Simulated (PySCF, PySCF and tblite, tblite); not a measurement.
# C6H11NO: a path driven as rotation about a bond, and NMR exchange, part 2 of 3

PySCF and tblite. Atoms count from 0. The steps go on from the part before.

### Step 7. Shieldings, saddle of leg 1: BP86/pcSseg-1

What the job is given:

```
{"job": {"kind": "nmr", "xc": "BP86", "basis": "pcSseg-1", "pop": false}, "charge": 0, "multiplicity": 1}
C     -2.420653    -1.167124    -0.390316
N     -1.911743     0.152676    -0.117215
C     -0.577197     0.366492     0.169405
C     -0.193454     1.819243     0.190240
C      0.295785    -0.605016     0.450950
C      1.711382    -0.368816     0.844697
C      2.670289    -0.302532    -0.324592
O      2.080083    -0.279107     1.989542
H     -1.932001    -1.643143    -1.250815
H     -2.270902    -1.798916     0.485763
H     -3.488724    -1.099037    -0.585995
H     -2.342786     0.891698    -0.651880
H     -0.926807     2.388004     0.759161
H      0.780689     1.952802     0.650318
H     -0.162469     2.222431    -0.823227
H      0.008690    -1.644954     0.454333
H      3.679059    -0.088101     0.019057
H      2.342150     0.462050    -1.024901
H      2.658610    -1.258650    -0.844525
```

The program printed:

```text
coarse grid: 15488 points
cycle   1  E = -364.8829942628  dE =  9.003e-01  |g| = 9.827e-01  |ddm| = 3.920e+00
cycle   2  E = -363.8872131572  dE =  9.958e-01  |g| = 2.301e+00  |ddm| = 4.165e+00
cycle   3  E = -365.0241314945  dE = -1.137e+00  |g| = 5.399e-01  |ddm| = 3.744e+00
cycle   4  E = -365.0907789530  dE = -6.665e-02  |g| = 9.351e-02  |ddm| = 5.796e-01
cycle   5  E = -365.0915319201  dE = -7.530e-04  |g| = 6.862e-02  |ddm| = 1.559e-01
cycle   6  E = -365.0927264954  dE = -1.195e-03  |g| = 2.345e-02  |ddm| = 8.708e-02
cycle   7  E = -365.0928539067  dE = -1.274e-04  |g| = 5.334e-03  |ddm| = 2.314e-02
cycle   8  E = -365.0928592988  dE = -5.392e-06  |g| = 1.579e-03  |ddm| = 4.465e-03
final grid: 148544 points
cycle   9  E = -365.1723007743  dE = -6.657e-05  |g| = 1.144e-02  |ddm| = 5.150e-02
cycle  10  E = -365.1721592464  dE =  1.415e-04  |g| = 2.894e-02  |ddm| = 3.128e-02
cycle  11  E = -365.1723227925  dE = -1.635e-04  |g| = 4.823e-03  |ddm| = 2.591e-02
cycle  12  E = -365.1723277767  dE = -4.984e-06  |g| = 5.219e-04  |ddm| = 3.886e-03
cycle  13  E = -365.1723278354  dE = -5.872e-08  |g| = 4.163e-04  |ddm| = 1.007e-03
cycle  14  E = -365.1723278532  dE = -1.779e-08  |g| = 7.040e-05  |ddm| = 4.278e-04
cycle  15  E = -365.1723278541  dE = -8.617e-10  |g| = 3.310e-05  |ddm| = 8.628e-05
cycle  16  E = -365.1723278543  dE = -2.326e-10  |g| = 6.666e-06  |ddm| = 2.988e-05
converged SCF energy = -365.1723278543

GIAO shielding tensors (ppm)
atom      isotropic    diamagn.    paramagn.     s11        s22        s33       span
  0 C      149.242     246.211     -96.969    121.989    146.182    179.555     57.566
  1 N      175.320     325.741    -150.421    137.211    164.657    224.092     86.881
  2 C       39.282     257.560    -218.278    -53.471     35.931    135.386    188.857
  3 C      162.432     250.201     -87.769    148.154    153.499    185.642     37.488
  4 C       81.947     263.767    -181.820     19.696     91.538    134.607    114.911
  5 C      -29.133     247.699    -276.832   -107.953    -69.661     90.216    198.169
  6 C      143.958     253.543    -109.585    120.640    125.276    185.958     65.318
  7 O     -368.334     397.985    -766.319   -991.021   -424.737    310.755   1301.776
  8 H       29.093      30.779      -1.686     24.864     27.121     35.292     10.428
  9 H       28.908      30.241      -1.333     25.413     26.593     34.718      9.305
 10 H       28.880      27.573       1.307     24.662     27.133     34.846     10.185
 11 H       29.359      35.119      -5.760     21.176     31.058     35.844     14.668
 12 H       30.046      29.948       0.098     26.173     28.370     35.595      9.422
 13 H       29.765      31.798      -2.033     25.299     30.160     33.835      8.536
 14 H       30.045      31.142      -1.097     27.196     27.722     35.216      8.020
 15 H       27.097      36.059      -8.961     25.072     26.017     30.202      5.130
 16 H       29.771      28.752       1.019     27.001     27.451     34.860      7.859
 17 H       29.279      32.097      -2.817     26.579     30.234     31.026      4.447
 18 H       29.187      30.121      -0.934     26.488     29.100     31.974      5.486
```

Run time: 57 s. Hardware: 1 thread of Intel Xeon Platinum 8259CL at 2.50GHz, shared host; peak memory 0.71 GiB.

This run: HOMO -4.84 eV, LUMO -1.41 eV; dipole 4.42 D.

### Step 8. Shieldings, end: BP86/pcSseg-1

What the job is given:

```
{"job": {"kind": "nmr", "xc": "BP86", "basis": "pcSseg-1", "pop": false}, "charge": 0, "multiplicity": 1}
C     -2.590873    -1.061231     0.022431
N     -1.850968     0.157181    -0.181275
C     -0.499935     0.278631    -0.069437
C     -0.005166     1.677981    -0.285068
C      0.277162    -0.803026     0.195942
C      1.708826    -0.964245     0.319853
C      2.651911     0.193720     0.061592
O      2.167778    -2.054543     0.628753
H     -2.248531    -1.833631    -0.669230
H     -2.479608    -1.437155     1.044544
H     -3.644105    -0.868333    -0.166856
H     -2.388566     1.005707    -0.236865
H     -0.839344     2.366567    -0.409470
H      0.589170     2.012533     0.560994
H      0.613531     1.734509    -1.177545
H     -0.228084    -1.744211     0.361887
H      2.505288     0.979611     0.798006
H      2.499226     0.604816    -0.932409
H      3.672312    -0.174202     0.142054
```

The program printed:

```text
coarse grid: 15488 points
cycle   1  E = -364.8736733952  dE =  9.345e-01  |g| = 1.017e+00  |ddm| = 4.018e+00
cycle   2  E = -360.9237078750  dE =  3.950e+00  |g| = 3.073e+00  |ddm| = 7.863e+00
cycle   3  E = -364.6817206270  dE = -3.758e+00  |g| = 1.185e+00  |ddm| = 7.906e+00
cycle   4  E = -365.0768277461  dE = -3.951e-01  |g| = 3.322e-01  |ddm| = 1.115e+00
cycle   5  E = -365.0760748013  dE =  7.529e-04  |g| = 3.547e-01  |ddm| = 5.432e-01
cycle   6  E = -365.1048141092  dE = -2.874e-02  |g| = 1.054e-01  |ddm| = 3.440e-01
cycle   7  E = -365.1065533897  dE = -1.739e-03  |g| = 4.941e-02  |ddm| = 1.451e-01
cycle   8  E = -365.1071393726  dE = -5.860e-04  |g| = 1.733e-02  |ddm| = 4.811e-02
cycle   9  E = -365.1071953854  dE = -5.601e-05  |g| = 8.324e-03  |ddm| = 1.825e-02
cycle  10  E = -365.1072130211  dE = -1.764e-05  |g| = 2.327e-03  |ddm| = 9.598e-03
cycle  11  E = -365.1072138943  dE = -8.731e-07  |g| = 5.209e-04  |ddm| = 2.699e-03
final grid: 148544 points
cycle  12  E = -365.1859547570  dE = -8.034e-05  |g| = 9.943e-03  |ddm| = 6.338e-02
cycle  13  E = -365.1858406094  dE =  1.141e-04  |g| = 2.513e-02  |ddm| = 3.068e-02
cycle  14  E = -365.1859681446  dE = -1.275e-04  |g| = 5.516e-03  |ddm| = 3.015e-02
cycle  15  E = -365.1859756643  dE = -7.520e-06  |g| = 6.845e-04  |ddm| = 6.529e-03
cycle  16  E = -365.1859756923  dE = -2.798e-08  |g| = 4.378e-04  |ddm| = 9.199e-04
cycle  17  E = -365.1859757612  dE = -6.895e-08  |g| = 1.100e-04  |ddm| = 5.688e-04
cycle  18  E = -365.1859757639  dE = -2.663e-09  |g| = 4.794e-05  |ddm| = 1.292e-04
cycle  19  E = -365.1859757644  dE = -5.444e-10  |g| = 8.349e-06  |ddm| = 5.153e-05
converged SCF energy = -365.1859757644

GIAO shielding tensors (ppm)
atom      isotropic    diamagn.    paramagn.     s11        s22        s33       span
  0 C      149.653     245.321     -95.667    124.011    145.618    179.331     55.320
  1 N      156.841     327.137    -170.297    122.089    142.485    205.949     83.860
  2 C       31.533     258.997    -227.465    -56.155     14.533    136.221    192.376
  3 C      156.050     251.819     -95.768    138.283    153.446    176.422     38.138
  4 C       76.896     259.000    -182.103     21.410     76.312    132.967    111.558
  5 C       -6.617     245.927    -252.544    -83.272    -33.215     96.636    179.907
  6 C      149.258     254.471    -105.213    128.512    142.559    176.702     48.190
  7 O     -296.332     397.864    -694.196   -821.195   -333.113    265.312   1086.507
  8 H       28.788      29.921      -1.133     25.268     26.393     34.702      9.435
  9 H       28.845      29.613      -0.767     25.002     26.369     35.165     10.162
 10 H       28.941      27.388       1.553     24.681     27.440     34.703     10.022
 11 H       28.524      35.943      -7.419     20.085     30.750     34.735     14.650
 12 H       30.627      31.674      -1.047     26.477     30.680     34.725      8.248
 13 H       29.057      31.837      -2.780     25.038     28.390     33.744      8.706
 14 H       28.961      31.494      -2.534     25.130     28.037     33.715      8.585
 15 H       26.702      36.640      -9.938     23.690     24.743     31.673      7.983
 16 H       29.487      31.685      -2.198     25.959     30.553     31.947      5.988
 17 H       29.484      32.093      -2.609     25.873     30.745     31.835      5.962
 18 H       29.718      28.330       1.387     26.795     28.056     34.302      7.507
```

Wall time 62 s (1 thread of Intel Xeon Platinum 8259CL at 2.50GHz, shared host); peak memory 0.71 GiB.

This run: HOMO -4.89 eV, LUMO -1.44 eV; dipole 6.28 D.

### Step 9. The path in numbers

What the job is given:

```
{"job": {"smiles": "CNC(C)=CC(C)=O", "charge": 0, "mult": 1, "motion": "rotation", "what": "diene or enone", "atoms": [4, 5], "drives": [{"terms": [["t", [2, 4, 5, 6], 0.25], ["t", [2, 4, 5, 7], 0.25], ["t", [15, 4, 5, 6], 0.25], ["t", [15, 4, 5, 7], 0.25]], "by": 180, "n": 12}], "study": "path", "level": {"kind": "nmr", "xc": "BP86", "basis": "pcSseg-1"}, "fields": [100, 200, 700], "first": 2, "seed": 533, "kind": "path"}, "charge": 0, "multiplicity": 1}
C     -2.265809    -1.137729    -0.593403
N     -1.901495     0.161293    -0.092753
C     -0.634442     0.580038     0.148415
C     -0.548185     1.990866     0.636951
C      0.446193    -0.225032    -0.036200
C      1.825916     0.121657     0.205163
C      2.793817    -1.009621    -0.099885
O      2.240437     1.196554     0.612352
H     -1.829613    -1.318331    -1.580562
H     -1.922834    -1.923748     0.084487
H     -3.348210    -1.198129    -0.674577
H     -2.638070     0.835034     0.031805
H     -1.130530     2.107168     1.550460
H      0.487085     2.248510     0.835879
H     -0.948440     2.671518    -0.114139
H      0.286265    -1.229831    -0.396387
H      3.811623    -0.685577     0.099358
H      2.704955    -1.302037    -1.144147
H      2.561533    -1.873352     0.519723
```

The program printed:

```text
stationary points (kcal/mol above the start)
  n  kind          group   xTB      DFT    lowest mode
  0  minimum      Cs       0.00     0.00      44.9
  1  saddle       C1       9.74    13.01    -101.1
  2  minimum      C1       4.96     4.30      28.3

GFN2-xTB energies: T/K, barrier G, reaction G (kcal/mol), k forward, k back (1/s)
 150.00     9.72     5.51     0.0427   2.28e+06
 200.00     9.86     5.56        141   8.48e+07
 250.00    10.00     5.61   1.89e+04   7.61e+08
 298.15    10.14     5.65   4.62e+05   3.19e+09
 350.00    10.29     5.68   5.52e+06   9.72e+09
 400.00    10.43     5.70   3.34e+07   2.19e+10
 500.00    10.72     5.73   4.32e+08   6.93e+10

BP86/pcSseg-1 + D3(BJ) energies: T/K, barrier G, reaction G (kcal/mol), k forward, k back (1/s)
 150.00    12.99     4.85   7.41e-07       4.38
 200.00    13.13     4.91     0.0378   4.37e+03
 250.00    13.27     4.96       26.3   2.83e+05
 298.15    13.40     4.99   1.86e+03   4.24e+06
 350.00    13.55     5.02   5.03e+04   3.45e+07
 400.00    13.70     5.05   5.48e+05   1.57e+08
 500.00    13.98     5.08   1.61e+07   1.34e+09
```

Barriers by level (kcal/mol; entropies in cal/(mol K)). Zero-point and thermal terms come from xTB in every row. ΔG‡ leaves symmetry out; the rate counts equivalent paths (a factor of 2); effective ΔG‡, where given, is the barrier that would give that rate by Eyring's equation alone:

```tsv
level	ΔE‡	with zero-point	ΔH‡	ΔS‡	ΔG‡ (298 K)	ΔE of reaction	k at 298 K (1/s)	effective ΔG‡
GFN2-xTB	9.74	9.42	8.80	-4.5	10.14	4.96	4.6e+05	9.73
BP86/pcSseg-1 + D3(BJ)	13.01	12.68	12.06	-4.5	13.40	4.30	1.9e+03	12.99
```

Sites that the driver pairs across this motion, and where their lines would merge (no couplings; faster rotations, inversion at nitrogen or exchange between molecules can average them sooner):

```tsv
nucleus	sites: shielding (ppm)	proton frequency (MHz)	spread (Hz)	coalescence (K)	lines at 298 K
17O	O7: -220.8; O7 (end): -296.3	700	7174	not given	–
13C	C4: 88.0; C4 (end): 76.9	700	1958	not given	–
13C	C3: 166.8; C3 (end): 156.1	700	1886	not given	–
13C	C2: 25.1; C2 (end): 31.5	700	1125	not given	–
13C	C5: -9.5; C5 (end): -6.6	700	499	not given	–
1H	H12, H13, H14: 28.98; H12, H13, H14 (end): 29.55	700	397	not given	–
13C	C6: 147.1; C6 (end): 149.3	700	386	not given	–
13C	C0: 150.5; C0 (end): 149.7	700	156	not given	–
```

A dash: the driver gave no coalescence for this row (it judged the minor form too scarce).

Rows that set an atom against itself at the end compare its shielding in the two forms.

Lines of quadrupolar nuclei are broad, so their coalescence could hardly be seen.

[end of part 2 of 3]
